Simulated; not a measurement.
# CrAgF3: the cost of one run

Program: an electronic-structure code. Level of theory: DFT PBEsol, scalar-relativistic, plane waves, PAW. These are calculated values, not measurements.

### Step 1. The system as given

The structure is cubic, space group Pm-3m (No. 221). The conventional cell has a = 3.890 Å, b = 3.890 Å, c = 3.890 Å, α = 90.00°, β = 90.00°, γ = 90.00°. Zn (site symmetry m-3m) has 6 F at 1.95 Å as nearest neighbours. Ag (site symmetry m-3m) has 12 F at 2.75 Å as nearest neighbours. Around F (site symmetry 4/mmm) lie 2 Zn at 1.95 Å and 4 Ag at 2.75 Å.

As a file:

```
CELL_PARAMETERS angstrom
3.89000 0.00000 0.00000
0.00000 3.89000 0.00000
0.00000 0.00000 3.89000
ATOMIC_POSITIONS crystal
Zn 0.50000 0.50000 0.50000
Ag 0.00000 0.00000 0.00000
F 0.50000 0.50000 0.00000
F 0.00000 0.50000 0.50000
F 0.50000 0.00000 0.50000
```

The structure comes from the Crystallography Open Database.

### Step 2. Substitution of an element: Zn → Cr, first probe

What differs from the listed cell: Cr takes all sites of Zn, and lengths are scaled by 1.023 as a first guess of the size; strain xx, yy, zz, yz, xz, xy = +0.1, +0.1, +0.1, +0.0, +0.0, +0.0 %.

Contents of input.yaml:

```yaml
crystal:
  lattice:
    - [3.984967689, 0.0, 0.0]
    - [0.0, 3.984967689, 0.0]
    - [0.0, 0.0, 3.984967689]
  atoms:
    - { symbol: Cr, position: [0.5, 0.5, 0.5], spin: 3.0 }
    - { symbol: Ag, position: [0.0, 0.0, 0.0] }
    - { symbol: F, position: [0.5, 0.5, 0.0] }
    - { symbol: F, position: [0.0, 0.5, 0.5] }
    - { symbol: F, position: [0.5, 0.0, 0.5] }
basis:
  ecutwfc: 420
kpoints:
  mp_grid: { grid: [4, 4, 4] }
hamiltonian:
  xc: pbesol
scf:
  occupations: { method: gaussian, width: 0.1 }
  lower_state_search: "off"
output:
  forces: true
  stress: true
  eigenvalues: true
  populations: true
magnetization:
  spin_polarized: true
```

Q: Estimate wall time and peak memory on 1 thread of an Arm CPU, shared host.

About 5.3 s, with a peak of 0.32 GiB.
